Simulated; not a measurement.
**Y3I: which structure is lowest**

Which of 2 starting structures gives the lowest energy for Y3I? Each is relaxed alike.

Method: DFT PBE, scalar-relativistic, plane waves, PAW.

### Step 1. The structure to begin with

Symmetry: Pm-3n, No. 223, cubic system. The conventional cell has a = 6.335 Å, b = 6.335 Å, c = 6.335 Å, α = 90.00°, β = 90.00°, γ = 90.00°. Around Y (site symmetry -4m2) lie 2 Y at 3.17 Å and 4 I at 3.54 Å. I (site symmetry m-3) has 12 Y at 3.54 Å as nearest neighbours.

As a file:

```
Y I
1.0
     6.33477    0.00000    0.00000
     0.00000    6.33477    0.00000
     0.00000    0.00000    6.33477
Y I
6 2
Direct
  0.00000 0.50000 0.25000
  0.00000 0.50000 0.75000
  0.25000 0.00000 0.50000
  0.75000 0.00000 0.50000
  0.50000 0.75000 0.00000
  0.50000 0.25000 0.00000
  0.00000 0.00000 0.00000
  0.50000 0.50000 0.50000
```

This is candidate A: A15 type (Pm-3n, No. 223).

### Step 2. Probe: one point at the start (candidate A)

The input, input.yaml:

```yaml
crystal:
  lattice:
    - [6.3347656983, 0.0, 0.0]
    - [0.0, 6.3347656983, 0.0]
    - [0.0, 0.0, 6.3347656983]
  atoms:
    - { symbol: "Y", position: [0.0, 0.5, 0.25] }
    - { symbol: "Y", position: [0.0, 0.5, 0.75] }
    - { symbol: "Y", position: [0.25, 0.0, 0.5] }
    - { symbol: "Y", position: [0.75, 0.0, 0.5] }
    - { symbol: "Y", position: [0.5, 0.75, 0.0] }
    - { symbol: "Y", position: [0.5, 0.25, 0.0] }
    - { symbol: I, position: [0.0, 0.0, 0.0] }
    - { symbol: I, position: [0.5, 0.5, 0.5] }
basis:
  ecutwfc: 420
kpoints:
  mp_grid: { grid: [4, 4, 4] }
hamiltonian:
  xc: pbe
scf:
  occupations: { method: gaussian, width: 0.1 }
  lower_state_search: "off"
output:
  forces: true
  stress: true
  eigenvalues: true
```

Launch:

```bash
> dft run input.yaml --threads 1 --pin off --max-ram 2560MiB --backend cpu --events-out ev --progress --plain --runs-dir out
```

The program printed, cut to the lines that bear on the results:

```text
[...]
SCF converged after 7 iterations
Free energy (F): -38118.373341 eV
[...]
E sigma→0 (E₀):  -38118.330758 eV
Entropy (-TS):   -0.085168 eV (-10.646 meV/atom)
Fermi energy:    10.445171 eV
[...]
--- Forces (eV/Å), atoms counted from 1 ---
  atom   1  Y      0.00000000    -0.00000000     0.00000000
  atom   2  Y      0.00000000    -0.00000000     0.00000000
  atom   3  Y     -0.00000000     0.00000000     0.00000000
  atom   4  Y      0.00000000    -0.00000000     0.00000000
  atom   5  Y     -0.00000000    -0.00000000     0.00000000
  atom   6  Y      0.00000000     0.00000000     0.00000000
  atom   7  I     -0.00000000    -0.00000000    -0.00000000
  atom   8  I      0.00000000    -0.00000000    -0.00000000
[...]
--- Stress (GPa, compression-positive) ---
       -0.972273       0.000000       0.000000
        0.000000      -0.972273       0.000000
        0.000000       0.000000      -0.972273
  P = ⅓ Tr σ = -0.9723 GPa (-9.723 kbar)
--- Band table (eV; the first three rows and the last of 10) ---
[...]
```

Run time: 3.2 s. Hardware: 1 thread of AMD EPYC 9R45 (Zen 5), shared host; peak memory 0.56 GiB.

Read-out: pressure -1.0 GPa, largest force 0.00 eV/Å, gap on this mesh none (metal). The gap decides the next run's mesh: 6×6×6 points.

### Step 3. Full relaxation (candidate A)

input.yaml: that of step 2 with these lines changed.

```diff
@@ -17,3 +17,3 @@
 kpoints:
-  mp_grid: { grid: [4, 4, 4] }
+  mp_grid: { grid: [6, 6, 6] }
 hamiltonian:
@@ -22,3 +22,2 @@
   occupations: { method: gaussian, width: 0.1 }
-  lower_state_search: "off"
 output:
@@ -27 +26,6 @@
   eigenvalues: true
+relax:
+  adjacent_minimum: "off"
+  f_tol: 0.01
+  max_steps: 80
+  cell: { stress_tol: 0.05 }
```

Launch:

```bash
> dft run input.yaml --threads 1 --pin off --max-ram 2560MiB --backend cpu --events-out ev --progress --plain --runs-dir out
```

The program printed:

```text
Warning: RAYON_NUM_THREADS=1 ignored (pool sized by the plan → 1); use --threads N
Engine: dft, x86_64-unknown-linux-gnu
Pseudopotentials: kind: paw
Pseudopotential: Y, paw, valence charge 11, recommended cutoff 420 eV (normal), Y.paw
Pseudopotential: I, paw, valence charge 17, recommended cutoff 420 eV (normal), I.paw
Functional definition: PBE
  parameter kappa = 0.804
  parameter beta = 0.06672455060314922
  exchange = pbe_x(kappa = kappa, mu = beta*pi^2/3)
  correlation = pbe_c(beta = beta)
Crystal: 8 atoms, lattice volume = 254.209 Å³
Basis set: ecut = 420 eV, 4945 PW (Γ), exchange–correlation on 90×90×90 points (8 copies of the dense FFT grid, shifted against one another)
Bands: 60, of which v1, the nominal top of the filled ones, is band 50 counted from 1 (49 counted from 0)
Symmetry: 48 space group operations
Space group: Pm-3n (ITA 223), of the structure as read, at distance tolerance 6.3e-5 Å
k-points: 20 of 216
Non-local potential: Y, projectors of the file, l = 0: 3, l = 1: 2, l = 2: 2, l = 3: 1
Non-local potential: I, projectors of the file, l = 0: 2, l = 1: 2, l = 2: 2, l = 3: 2
PAW form: soft (Blöchl's): semilocal exchange-correlation on the pseudo side does not see the compensation charge
PAW one-centre angular grid: Y, 590 points (default); XC on 64 Gauss nodes
PAW one-centre angular grid: I, 590 points (default); XC on 64 Gauss nodes
Initial density: superposition of atomic densities (neutral atoms: chi_scale 0, normalization atom), corrected by the library's trained network
Initial wavefunctions: pseudopotential atomic-orbital guess
Functional: x = pbe(κ = 0.804, μ = 0.2195149727645171), c = pbe(β = 0.06672455060314922)
SCF iter   1: F=—  HF=-38118.440647 eV  |F-HF|=—  |Δ(HF+E_count)|=         —  Δρ=4.49e-3  dr2=1.13e-1  ethr=1.77e-3  ⟨swp⟩=8.9  Hψ=5455  notcnv=0
preconditioner: auto → Kerker (q_TF=auto, 2.335 Å⁻¹)  [metal: Δε(μ)=0.017 eV  Ē_g=3.740 eV  σ=0.100 eV  W_gap=0.10  n_scr=56 (ndim 8)  ℏωp=12.3 eV  f_vac=0.000  D(μ)=14.39/eV (n_scr^D=146)]
SCF iter   2: F=—  HF=-38118.422392 eV  |F-HF|=—  |Δ(HF+E_count)|=   1.83e-2  Δρ=2.49e-3  dr2=3.64e-2  ethr=1.13e-4  ⟨swp⟩=2.0  Hψ=1483  notcnv=0  defer=2
SCF iter   3: F=—  HF=-38118.415683 eV  |F-HF|=—  |Δ(HF+E_count)|=   6.71e-3  Δρ=5.53e-4  dr2=6.74e-4  ethr=3.64e-5  ⟨swp⟩=2.0  Hψ=1450  notcnv=0  defer=2
SCF iter   4: F=—  HF=-38118.415862 eV  |F-HF|=—  |Δ(HF+E_count)|=   1.79e-4  Δρ=2.46e-4  dr2=1.33e-4  ethr=6.74e-7  ⟨swp⟩=2.4  Hψ=1977  notcnv=0  defer=2
SCF iter   5: F=—  HF=-38118.415912 eV  |F-HF|=—  |Δ(HF+E_count)|=   4.98e-5  Δρ=4.95e-5  dr2=7.69e-6  ethr=1.33e-7  ⟨swp⟩=2.2  Hψ=1650  notcnv=0  defer=2
SCF iter   6: F=—  HF=-38118.415796 eV  |F-HF|=—  |Δ(HF+E_count)|=   1.16e-4  Δρ=1.39e-5  dr2=6.34e-7  ethr=7.69e-9  ⟨swp⟩=2.1  Hψ=1840  notcnv=0  defer=2
SCF iter   7: F=-38118.415796 eV  HF=-38118.415796 eV  |F-HF|=4.91e-9  |Δ(HF+E_count)|=   6.97e-8  Δρ=1.79e-6  dr2=1.13e-8  ethr=1.00e-10  ⟨swp⟩=13.4  Hψ=5408  notcnv=0
SCF 1 converged in 7 iterations: F = -38118.415796 eV  dr2 = 1.13e-8
relax step   1: F+E_penalty+E_count = -38118.41579599 eV  Δ(F+E_penalty+E_count) = +0.000e0 eV  max|allowed force component| = 1.254e-17 eV/Å  Δτ_max = 0.0000 Å  P = -0.957 GPa  Ω = 254.209 Å³  (7 SCF iters, dr2 threshold 1.00e-7 eV, accepted)
Crystal: 8 atoms, lattice volume = 247.332 Å³
Initial density: handed on by an earlier stage of this run
Initial wavefunctions: those handed on with the density
iter 1 solved again at ethr=6.78e-5 eV; its pass at ethr=3.10e-3 eV (dr2=6.78e-2 eV) is discarded
SCF iter   1: F=—  HF=-38118.458358 eV  |F-HF|=—  |Δ(HF+E_count)|=         —  Δρ=2.68e-3  dr2=6.81e-2  ethr=6.78e-5  ⟨swp⟩=1.1  Hψ=5571  notcnv=0
preconditioner: auto → Kerker (q_TF=auto, 2.346 Å⁻¹)  [metal: Δε(μ)=0.012 eV  Ē_g=3.731 eV  σ=0.100 eV  W_gap=0.07  n_scr=56 (ndim 8)  ℏωp=12.5 eV  f_vac=0.000  D(μ)=14.18/eV (n_scr^D=146)]
SCF iter   2: F=—  HF=-38118.444676 eV  |F-HF|=—  |Δ(HF+E_count)|=   1.37e-2  Δρ=1.52e-3  dr2=2.36e-2  ethr=6.78e-5  ⟨swp⟩=2.0  Hψ=1299  notcnv=0
SCF iter   3: F=—  HF=-38118.437784 eV  |F-HF|=—  |Δ(HF+E_count)|=   6.89e-3  Δρ=3.67e-4  dr2=5.21e-4  ethr=2.36e-5  ⟨swp⟩=2.0  Hψ=1489  notcnv=0
SCF iter   4: F=—  HF=-38118.437645 eV  |F-HF|=—  |Δ(HF+E_count)|=   1.39e-4  Δρ=1.30e-4  dr2=5.60e-5  ethr=5.21e-7  ⟨swp⟩=2.0  Hψ=1540  notcnv=0
SCF iter   5: F=—  HF=-38118.437640 eV  |F-HF|=—  |Δ(HF+E_count)|=   4.95e-6  Δρ=2.15e-5  dr2=1.97e-6  ethr=5.60e-8  ⟨swp⟩=2.4  Hψ=2157  notcnv=0
SCF iter   6: F=-38118.437641 eV  HF=-38118.437641 eV  |F-HF|=5.52e-9  |Δ(HF+E_count)|=   3.35e-7  Δρ=4.99e-6  dr2=7.19e-8  ethr=8.00e-10  ⟨swp⟩=9.6  Hψ=5144  notcnv=0
SCF 2 converged in 6 iterations: F = -38118.437641 eV  dr2 = 7.19e-8
relax step   2: F+E_penalty+E_count = -38118.43764059 eV  Δ(F+E_penalty+E_count) = -2.184e-2 eV  max|allowed force component| = 4.402e-17 eV/Å  Δτ_max = 0.0000 Å  P = -0.023 GPa  Ω = 247.332 Å³  energy of the carried Pulay correction = +3.502e-4 eV  (6 SCF iters, dr2 threshold 8.00e-7 eV, accepted)
Initial wavefunctions: pseudopotential atomic-orbital guess (no wavefunctions were taken with the density)
iter 1 solved again at ethr=3.72e-7 eV; its pass at ethr=3.10e-3 eV (dr2=3.72e-4 eV) is discarded
SCF iter   1: F=—  HF=-38118.437388 eV  |F-HF|=—  |Δ(HF+E_count)|=         —  Δρ=1.33e-5  dr2=1.24e-7  ethr=3.72e-7  ⟨swp⟩=4.0  Hψ=8849  notcnv=0
eigensolver tolerance schedule: the retry pair's looser diagonalisation over-reported the residual by 3005.40 of it (diagonalisation noise at 0.56 of the residual, at the tolerance the schedule requests for it); recorded, not acted on — ethr = c·dr2/N_el stays at c = 1.0e-1
preconditioner: auto → Kerker (q_TF=auto, 2.346 Å⁻¹)  [metal: Δε(μ)=0.007 eV  Ē_g=3.775 eV  σ=0.100 eV  W_gap=0.04  n_scr=56 (ndim 8)  ℏωp=12.5 eV  f_vac=0.000  D(μ)=14.17/eV (n_scr^D=146)]
SCF iter   2: F=—  HF=-38118.437274 eV  |F-HF|=—  |Δ(HF+E_count)|=   1.15e-4  Δρ=7.35e-6  dr2=4.86e-8  ethr=1.24e-10  ⟨swp⟩=3.5  Hψ=2538  notcnv=0
SCF iter   3: F=—  HF=-38118.437274 eV  |F-HF|=—  |Δ(HF+E_count)|=   2.42e-8  Δρ=1.60e-6  dr2=6.26e-9  ethr=4.86e-11  ⟨swp⟩=2.0  Hψ=2069  notcnv=0
SCF iter   4: F=—  HF=-38118.437274 eV  |F-HF|=—  |Δ(HF+E_count)|=   1.25e-9  Δρ=3.89e-7  dr2=4.09e-10  ethr=6.26e-12  ⟨swp⟩=2.0  Hψ=1512  notcnv=0
SCF iter   5: F=-38118.437274 eV  HF=-38118.437274 eV  |F-HF|=1.46e-11  |Δ(HF+E_count)|=  1.16e-10  Δρ=9.69e-8  dr2=2.53e-11  ethr=1.00e-12  ⟨swp⟩=8.8  Hψ=4833  notcnv=0
SCF 3 converged in 5 iterations: F = -38118.437274 eV  dr2 = 2.53e-11
relax step   3: F+E_penalty+E_count = -38118.43727360 eV  Δ(F+E_penalty+E_count) = +3.670e-4 eV  max|allowed force component| = 2.870e-17 eV/Å  Δτ_max = 0.0000 Å  P = -0.023 GPa  Ω = 247.332 Å³  stress off target by 2.28e-2 GPa  SCF on the basis re-selected at this cell (its energy is not comparable with the rows above)  (5 SCF iters)
basis re-selected at this cell: Δ(F+E_penalty+E_count) = +3.670e-4 eV, ΔP = +0.001 GPa vs the last step (what re-selecting the basis moved, of the pressure what is left beyond the Pulay correction that the steps carried, after the strain that the cell walked since its last selection, with what the two solves' SCF thresholds leave and, on support functions, any second-order correction that the steps lacked; it is no measure of the basis error at this ecutwfc). This SCF's stress stands 2.28e-2 GPa from its target on what of the cell is left free (relax.cell.stress_tol is 5.00e-2 GPa) and its largest allowed force component is 2.87e-17 eV/Å (relax.f_tol is 1.00e-2 eV/Å): within both
SCF converged after 5 iterations
Free energy (F): -38118.437274 eV
Harris-Foulkes:  -38118.437274 eV  (|F-HF|=1.46e-11)
Internal energy: -38118.366401 eV  (E = F + TS)
E sigma→0 (E₀):  -38118.401837 eV
Entropy (-TS):   -0.070872 eV (-8.859 meV/atom)
Fermi energy:    10.811315 eV
--- Per-component energies (eV) ---
  E_band       = -1346.927241
  E_kinetic    = 2210.007568
  E_local      = -7173.102469  (includes V_loc(G=0)·N_el)
  E_nonlocal   = 119.713641
  E_hartree    = 3049.796974
  E_xc         = -1296.252592
  E_vxc        = -1452.164435  (∫ρ·V_xc dr)
  E_paw        = -26583.908497  (= ΣΔE_a)
  E_vpaw       = -1150.975377  (= ΣTr[D̂ρ^β])
  E_aug_tail   = 0.000017  (compensation charges beyond the density's cutoff)
  E_ewald      = -8444.621043
  E_smearing   = -0.070872  (= −TS)
  E_closure    = -0.000000  (closes the sum)
  Σ components = -38118.437274   (vs F -38118.437274, Δ=0.00e0)
--- Forces (eV/Å), atoms counted from 1 ---
  atom   1  Y      0.00000000    -0.00000000    -0.00000000
  atom   2  Y     -0.00000000     0.00000000     0.00000000
  atom   3  Y     -0.00000000    -0.00000000     0.00000000
  atom   4  Y      0.00000000     0.00000000    -0.00000000
  atom   5  Y     -0.00000000     0.00000000    -0.00000000
  atom   6  Y      0.00000000    -0.00000000     0.00000000
  atom   7  I      0.00000000    -0.00000000     0.00000000
  atom   8  I     -0.00000000     0.00000000    -0.00000000
  max |Σ_I F_I| component: 5.20e-18 eV/Å
--- Stress (GPa, compression-positive) ---
       -0.022792       0.000000       0.000000
        0.000000      -0.022792       0.000000
        0.000000       0.000000      -0.022792
  P = ⅓ Tr σ = -0.0228 GPa (-0.228 kbar)
--- Band table (eV; the first three rows and the last of 20) ---
  k-point 0: bands = ["-36.4689", "-36.4689", "-36.4688", "-36.4688", "-36.4652", "-36.4652", "-36.4652", "-36.4652", "-36.4652", "-36.4652", "-32.2181", "-32.1914", "-32.1914", "-32.0983", "-32.0983", "-32.0983", "-12.6751", "-12.6751", "-12.6030", "-12.3232", "-12.3232", "-12.3232", "-12.1344", "-12.1344", "-12.1344", "-12.1291", "-12.1291", "-12.1291", "-12.0776", "-12.0776", "-12.0776", "-11.7115", "-11.7115", "-11.7115", "-4.0613", "-3.9555", "5.3359", "5.3359", "5.3359", "5.5622", "5.5622", "5.5622", "7.6058", "8.9498", "8.9498", "9.8433", "9.8433", "9.8433", "10.7182", "10.7449", "10.7570", "10.7570", "10.7570", "11.5174", "11.5174", "12.3438", "13.1288", "13.1288", "13.1288", "13.1475"]
  k-point 1: bands = ["-36.4689", "-36.4689", "-36.4688", "-36.4688", "-36.4652", "-36.4652", "-36.4652", "-36.4652", "-36.4652", "-36.4652", "-32.2149", "-32.1927", "-32.1866", "-32.1051", "-32.0983", "-32.0983", "-12.6734", "-12.6514", "-12.5736", "-12.3212", "-12.3212", "-12.3084", "-12.1541", "-12.1541", "-12.1416", "-12.1306", "-12.1071", "-12.1071", "-12.0822", "-12.0822", "-12.0814", "-11.7790", "-11.7116", "-11.7116", "-4.0470", "-3.9561", "5.2809", "5.3605", "5.3605", "5.3945", "5.5674", "5.5674", "7.9548", "8.9214", "9.1545", "9.8749", "9.8749", "9.9725", "10.6780", "10.6780", "10.7553", "10.7667", "10.7713", "11.3708", "11.3896", "12.1477", "12.5083", "13.0533", "13.0533", "13.2062"]
  k-point 2: bands = ["-36.4688", "-36.4688", "-36.4688", "-36.4688", "-36.4652", "-36.4652", "-36.4652", "-36.4652", "-36.4652", "-36.4652", "-32.2083", "-32.1964", "-32.1715", "-32.1235", "-32.0983", "-32.0983", "-12.6681", "-12.6495", "-12.4248", "-12.3174", "-12.3174", "-12.2704", "-12.1755", "-12.1665", "-12.1665", "-12.1203", "-12.0965", "-12.0965", "-12.0919", "-12.0844", "-12.0844", "-11.9596", "-11.7118", "-11.7118", "-4.0135", "-3.9619", "5.1559", "5.1561", "5.4031", "5.4031", "5.5874", "5.5874", "8.6788", "9.0149", "9.5815", "9.9403", "9.9403", "10.1354", "10.4920", "10.4920", "10.7779", "10.7855", "10.8700", "10.9500", "10.9675", "11.9406", "12.4112", "12.9200", "12.9200", "13.0792"]
  k-point 19: bands = ["-36.4688", "-36.4688", "-36.4688", "-36.4688", "-36.4652", "-36.4652", "-36.4652", "-36.4652", "-36.4652", "-36.4652", "-32.1497", "-32.1497", "-32.1497", "-32.1497", "-32.1497", "-32.1497", "-12.2954", "-12.2954", "-12.2422", "-12.2422", "-12.2422", "-12.2422", "-12.2422", "-12.2422", "-12.1215", "-12.1215", "-12.1215", "-12.1215", "-12.1215", "-12.1215", "-12.1091", "-12.1091", "-12.1091", "-12.1091", "-3.9309", "-3.9309", "5.3264", "5.3264", "5.3264", "5.3264", "5.3264", "5.3264", "9.7662", "9.7662", "9.7662", "9.7662", "9.7662", "9.7662", "11.4202", "11.4202", "11.4202", "11.4202", "11.4202", "11.4202", "11.4245", "11.4245", "11.4245", "11.4245", "12.1379", "12.1379"]
--- Relaxed structure (2 steps of the walk, 2 accepted, 1 SCFs on fresh bases) ---
  F+E_penalty+E_count = -38118.43727360 eV   max|allowed force component| = 2.870e-17 eV/Å   (the final SCF, on the basis selected at the relaxed cell)
  cell:  # Å, volume = 247.3319 Å³
    - [6.277114344291766, 3.8418290036474546e-34, -2.5679065925163143e-34]
    - [-3.861890773901488e-34, 6.277114344291766, 0.0]
    - [-2.5679065925163143e-34, 0.0, 6.277114344291766]
  atoms:
    - { symbol: Y, position: [-6.096343507918325e-36, 0.5, 0.25] }
    - { symbol: Y, position: [-5.779650338675805e-36, 0.5, 0.7499999999999999] }
    - { symbol: Y, position: [0.25, 2.4068680862430778e-35, 0.5] }
    - { symbol: Y, position: [0.7499999999999999, 4.433704369395148e-36, 0.5] }
    - { symbol: Y, position: [0.5, 0.7499999999999999, 1.6626391385231806e-36] }
    - { symbol: Y, position: [0.5, 0.25, 2.6127186462507112e-36] }
    - { symbol: I, position: [2.771065230871965e-36, 3.800318030910123e-36, -2.4543720616294544e-36] }
    - { symbol: I, position: [0.5, 0.5, 0.5] }
```

It took 20 s on 1 thread of AMD EPYC 9R45 (Zen 5), shared host; peak memory 0.64 GiB.

Step by step:

```csv
step,E - E(step 1) (eV/cell),largest force component (eV/Å),pressure (GPa),volume (Å³)
1,0.0000,0.0000,-0.96,254.21
2,-0.0218,0.0000,-0.02,247.33
3,-0.0215,0.0000,-0.02,247.33
```

Step 1 is the start. Step 3 repeats the geometry before it on a plane-wave basis chosen anew for that cell, so its energy need not be comparable with the rows above.

|  | before | after | change |
| --- | --- | --- | --- |
| a (Å) | 6.335 | 6.277 | -0.9 % |
| b (Å) | 6.335 | 6.277 | -0.9 % |
| c (Å) | 6.335 | 6.277 | -0.9 % |
| volume (Å³/atom) | 31.78 | 30.92 | -2.7 % |
| shortest distance (Å) | 3.167 | 3.139 | -0.9 % |
| space group (0.01 Å) | Pm-3n | Pm-3n | same |

The run keeps the 48 symmetry operations of the start, so it could not have lowered the symmetry.

### Step 4. A further run, with the input changed

input.yaml: that of step 3 with these lines changed.

```diff
@@ -2,5 +2,5 @@
   lattice:
-    - [6.3347656983, 0.0, 0.0]
-    - [0.0, 6.3347656983, 0.0]
-    - [0.0, 0.0, 6.3347656983]
+    - [6.2771143443, 0.0, 0.0]
+    - [0.0, 6.2771143443, 0.0]
+    - [0.0, 0.0, 6.2771143443]
   atoms:
@@ -15,3 +15,3 @@
 basis:
-  ecutwfc: 420
+  ecutwfc: "30 meV"
 kpoints:
@@ -22,10 +22,6 @@
   occupations: { method: gaussian, width: 0.1 }
+  max_iter: 75
 output:
   forces: true
+  eigenvalues: true
   stress: true
-  eigenvalues: true
-relax:
-  adjacent_minimum: "off"
-  f_tol: 0.01
-  max_steps: 80
-  cell: { stress_tol: 0.05 }
```

Launch:

```bash
> dft run input.yaml --threads 1 --pin off --max-ram 2560MiB --backend cpu --events-out ev --progress --plain --runs-dir out
```

The program printed:

```text
Error: inconsistent input (basis.ecutwfc, kpoints): the smallest per-k basis holds n_pw = 0 plane waves (k-point 1, counted from 0 among those solved) but the deck needs at least 51 band(s) per channel, and no run solves more bands than the smallest per-k basis has plane waves; raise basis.ecutwfc until the smallest per-k basis, which caps the automatic band count, holds at least 51 plane waves
```

It took 0.06 s on 1 thread of AMD EPYC 9R45 (Zen 5), shared host; peak memory 0.093 GiB.

### Step 5. Diagnosis

The run ended at the input check. It says: «inconsistent input (basis.ecutwfc, kpoints): the smallest per-k basis holds n_pw = 0 plane waves (k-point 1, counted from 0 among those solved) but the deck needs at least 51 band(s) per channel ...»

Look at the input: basis.ecutwfc is 30 meV. The unit is at fault. At this value the smallest basis holds 0 plane waves, fewer than the 51 bands to be solved.

The cure: set basis.ecutwfc to 420.

### Step 6. Stability test: the unmoved cell on a coarse mesh (candidate A)

The input, input.yaml:

```yaml
crystal:
  lattice:
    - [6.2771143443, 0.0, 0.0]
    - [0.0, 6.2771143443, 0.0]
    - [0.0, 0.0, 6.2771143443]
  atoms:
    - { symbol: "Y", position: [0.0, 0.5, 0.25] }
    - { symbol: "Y", position: [1.0, 0.5, 0.75] }
    - { symbol: "Y", position: [0.25, 0.0, 0.5] }
    - { symbol: "Y", position: [0.75, 0.0, 0.5] }
    - { symbol: "Y", position: [0.5, 0.75, 0.0] }
    - { symbol: "Y", position: [0.5, 0.25, 0.0] }
    - { symbol: I, position: [0.0, 0.0, 1.0] }
    - { symbol: I, position: [0.5, 0.5, 0.5] }
basis:
  ecutwfc: 420
kpoints:
  mp_grid: { grid: [4, 4, 4] }
hamiltonian:
  xc: pbe
scf:
  occupations: { method: gaussian, width: 0.1 }
output:
  forces: true
  stress: true
  eigenvalues: true
```

Launch:

```bash
> dft run input.yaml --threads 1 --pin off --max-ram 2560MiB --backend cpu --events-out ev --progress --plain --runs-dir out
```

The program printed, cut to the lines that bear on the results:

```text
[...]
SCF converged after 7 iterations
Free energy (F): -38118.395439 eV
[...]
E sigma→0 (E₀):  -38118.354379 eV
Entropy (-TS):   -0.082119 eV (-10.265 meV/atom)
Fermi energy:    10.786923 eV
[...]
--- Forces (eV/Å), atoms counted from 1 ---
  atom   1  Y      0.00000000     0.00000000     0.00000000
  atom   2  Y      0.00000000     0.00000000     0.00000000
  atom   3  Y     -0.00000000     0.00000000     0.00000000
[...]
  atom   5  Y     -0.00000000     0.00000000     0.00000000
  atom   6  Y      0.00000000    -0.00000000     0.00000000
  atom   7  I     -0.00000000     0.00000000     0.00000000
  atom   8  I      0.00000000    -0.00000000     0.00000000
[...]
--- Stress (GPa, compression-positive) ---
       -0.036018       0.000000       0.000000
        0.000000      -0.036018       0.000000
        0.000000       0.000000      -0.036018
  P = ⅓ Tr σ = -0.0360 GPa (-0.360 kbar)
--- Band table (eV; the first three rows and the last of 10) ---
[...]
```

Run time: 3.1 s. Hardware: 1 thread of AMD EPYC 9R45 (Zen 5), shared host; peak memory 0.55 GiB.

(Part 1 of 3 ends here.)
